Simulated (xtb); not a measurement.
**CH7BN2O (SMILES NB(N)CO) at GFN0-xTB**

Aim: the vertical singlet–triplet gap of CH7BN2O at GFN0-xTB, from 2 runs. 

The results are computed with xtb 6.7.1.

15 further runs of the same task are left out: 15 set aside as unsound or not needed.

### 1 Starting point

CH7BN2O has 12 atoms, charge 0, and is taken as a singlet. SMILES: `NB(N)CO`. The shape is that of a PBE0-D4/def2-TZVP optimisation. This is one conformer, not always the lowest.

Bond lengths: N1–B2 1.410 Å, B2–N3 1.413 Å, B2–C4 1.591 Å, C4–O5 1.428 Å, N1–H6 1.004 Å, N1–H7 1.005 Å, N3–H8 1.004 Å, N3–H9 1.003 Å, C4–H10 1.096 Å, C4–H11 1.101 Å, O5–H12 0.960 Å. Some angles: N1–B2–N3 122.8°, N1–B2–C4 117.5°, N3–B2–C4 119.8°, B2–C4–O5 114.2°, B2–N1–H6 125.1°, B2–N1–H7 119.8°, B2–N3–H8 124.2°, B2–N3–H9 122.3°, B2–C4–H10 109.1°, B2–C4–H11 111.6°.

### 2 Energy and gradient at GFN0-xTB

struc.tmol

```
$coord
     -1.682990086592      1.781444817685      1.438270553453  n
     -0.034581988081     -0.200121996598      0.765528053086  b
      0.486982422316     -2.258222718928      2.384645396665  n
      1.257990681163     -0.069730893999     -1.945473045302  c
      0.100911375055      1.680911387855     -3.641313269541  o
     -2.556043556169      1.953031949801      3.113701735546  h
     -1.837569683586      3.303241265846      0.312560701013  h
     -0.156469323119     -2.406377247098      4.163822543000  h
      1.596629602696     -3.704052176879      1.861758177981  h
      3.212345439251      0.580523865485     -1.732500911057  h
      1.392917126462     -1.951520168901     -2.822683912354  h
     -1.634235152576      1.186559033653     -3.834254306866  h
$end
```

Launch:

```sh
$ xtb struc.tmol --json --grad --gfn 0 --parallel 1 | tee xtb.out
```

The log of the run:

```text
* xtb version 6.7.1
[...]
          :  # basis functions                  34          :
[...]
          :  # electrons                        30          :
[...]
 Zeroth order Hamiltonian       ...        0 min,  0.000 sec ( 13.261%)
[...]
         ::                     SUMMARY                     ::
         :::::::::::::::::::::::::::::::::::::::::::::::::::::
         :: total energy             -16.536481131129 Eh    ::
         :: gradient norm              0.016838958641 Eh/a0 ::
         :: HOMO-LUMO gap              5.678989895219 eV    ::
         ::.................................................::
         :: H0 energy                -16.544628495849 Eh    ::
         :: repulsion energy           0.202843372155 Eh    ::
         :: electrostat energy        -0.147875058712 Eh    ::
         :: -> Gsolv                   0.000000000000 Eh    ::
         ::    -> Gsasa                0.000000000000 Eh    ::
         ::    -> Gshift               0.000000000000 Eh    ::
         :: dispersion energy         -0.002670694232 Eh    ::
         :: short-range corr.         -0.044150254491 Eh    ::
         :: add. restraining           0.000000000000 Eh    ::
         :: total charge               0.000000000000 e     ::
         :::::::::::::::::::::::::::::::::::::::::::::::::::::
[...]
        15        2.0000           -0.4091880             -11.1346 (HOMO)
        16                         -0.2004890              -5.4556 (LUMO)
[...]
     #   Z          covCN         q      C6AA      α(0)
     1   7 n        2.562    -0.991    50.210    10.607
     2   5 b        2.577     0.303    29.701     9.012
     3   7 n        2.562    -1.011    51.231    10.715
     4   6 c        3.593     0.188    20.214     6.575
     5   8 o        1.654    -0.552    23.865     6.608
     6   1 h        0.861     0.405     0.469     1.073
     7   1 h        0.860     0.400     0.479     1.084
     8   1 h        0.860     0.412     0.459     1.061
     9   1 h        0.861     0.376     0.526     1.136
    10   1 h        0.924     0.089     1.890     2.150
    11   1 h        0.923     0.055     2.256     2.349
    12   1 h        0.805     0.326     0.649     1.265
[...]
     #   Z sym  total        # sym  WBO       # sym  WBO       # sym  WBO
 ---------------------------------------------------------------------------
     1   7 n    3.090 --     2 b    1.114     6 h    0.960     7 h    0.959
     2   5 b    3.208 --     1 n    1.114     3 n    1.111     4 c    0.940
     3   7 n    3.086 --     2 b    1.111     9 h    0.962     8 h    0.960
     4   6 c    3.898 --     5 o    0.995    11 h    0.969    10 h    0.967
                             2 b    0.940
     5   8 o    2.059 --     4 c    0.995    12 h    0.985
     6   1 h    0.969 --     1 n    0.960
     7   1 h    0.981 --     1 n    0.959
     8   1 h    0.969 --     3 n    0.960
     9   1 h    0.969 --     3 n    0.962
    10   1 h    1.007 --     4 c    0.967
    11   1 h    0.995 --     4 c    0.969
    12   1 h    0.984 --     5 o    0.985
[...]
          | TOTAL ENERGY              -16.536481131129 Eh   |
          | GRADIENT NORM               0.016838958641 Eh/α |
          | HOMO-LUMO GAP               5.678989895219 eV   |
           -------------------------------------------------
[...]
```

Standard error:

```text
normal termination of xtb
```

Wall time 0.047 s (1 thread of Intel Xeon Platinum 8259CL at 2.50GHz (Skylake/Cascade Lake), shared host).

### 3 The triplet

mol.coord

```
$coord
     -1.682990086592      1.781444817685      1.438270553453  n
     -0.034581988081     -0.200121996598      0.765528053086  b
      0.486982422316     -2.258222718928      2.384645396665  n
      1.257990681163     -0.069730893999     -1.945473045302  c
      0.100911375055      1.680911387855     -3.641313269541  o
     -2.556043556169      1.953031949801      3.113701735546  h
     -1.837569683586      3.303241265846      0.312560701013  h
     -0.156469323119     -2.406377247098      4.163822543000  h
      1.596629602696     -3.704052176879      1.861758177981  h
      3.212345439251      0.580523865485     -1.732500911057  h
      1.392917126462     -1.951520168901     -2.822683912354  h
     -1.634235152576      1.186559033653     -3.834254306866  h
$end
```

Launch:

```sh
$ xtb mol.coord -u 2 --gfn0 --grad -P 1 > xtb.out
```

The log of the run (excerpt; [...] marks lines left out):

```text
* xtb version 6.7.1
[...]
[WARNING] Please study the warnings concerning your input carefully
-1- prog_main_parseArguments: The use of '--gfn0' is discouraged, please use '--gfn 0' next time
########################################################################
[...]
          :  # basis functions                  34          :
[...]
          :  # electrons                        30          :
[...]
 Zeroth order Hamiltonian       ...        0 min,  0.001 sec ( 11.304%)
[...]
         ::                     SUMMARY                     ::
         :::::::::::::::::::::::::::::::::::::::::::::::::::::
         :: total energy             -16.327782128707 Eh    ::
         :: gradient norm              0.091688053786 Eh/a0 ::
         :: HOMO-LUMO gap              0.564309556504 eV    ::
         ::.................................................::
         :: H0 energy                -16.335929493427 Eh    ::
         :: repulsion energy           0.202843372155 Eh    ::
         :: electrostat energy        -0.147875058712 Eh    ::
         :: -> Gsolv                   0.000000000000 Eh    ::
         ::    -> Gsasa                0.000000000000 Eh    ::
         ::    -> Gshift               0.000000000000 Eh    ::
         :: dispersion energy         -0.002670694232 Eh    ::
         :: short-range corr.         -0.044150254491 Eh    ::
         :: add. restraining           0.000000000000 Eh    ::
         :: total charge               0.000000000000 e     ::
         :::::::::::::::::::::::::::::::::::::::::::::::::::::
[...]
        16        1.0000           -0.2004890              -5.4556 (HOMO)
        17        0.0000           -0.1797510              -4.8913 (LUMO)
[...]
          | TOTAL ENERGY              -16.327782128707 Eh   |
          | GRADIENT NORM               0.091688053786 Eh/α |
          | HOMO-LUMO GAP               0.564309556504 eV   |
           -------------------------------------------------
[...]
```

Standard error:

```text
normal termination of xtb
```

It took 0.059 s on 1 thread of Intel Xeon Platinum 8259CL at 2.50GHz (Skylake/Cascade Lake), shared host.

### 4 What came out

Level: GFN0-xTB.

| quantity | value |
| --- | --- |
| singlet: total energy | -16.53648 Eh |
| singlet: dipole moment | 2.29 D |
| singlet: HOMO energy | -11.13 eV |
| singlet: LUMO energy | -5.46 eV |
| singlet: HOMO–LUMO gap | 5.68 eV |
| singlet: dispersion energy | -7.01 kJ/mol |
| singlet: largest force on an atom | 0.398 eV/Å |
| singlet: mean polarisability (D4 model) | 53.6 bohr³ |
| triplet: total energy | -16.32778 Eh |
| triplet: dipole moment | 5.42 D |
| triplet: HOMO energy (partly filled) | -5.46 eV |
| triplet: LUMO energy | -4.89 eV |
| triplet: dispersion energy | -7.01 kJ/mol |
| triplet: largest force on an atom | 2.675 eV/Å |
| triplet: mean polarisability (D4 model) | 53.6 bohr³ |
| vertical energy of the triplet above the singlet | 5.679 eV |

In words: The method runs without spin polarisation, so open shells lack the exchange term that lowers high spin: such gaps come out too high and can have the wrong sign. The largest force (singlet) is 0.40 eV/Å: the shape isn't a stationary point for this species at this level. At this shape the triplet lies 5.68 eV (548 kJ/mol) above the singlet.
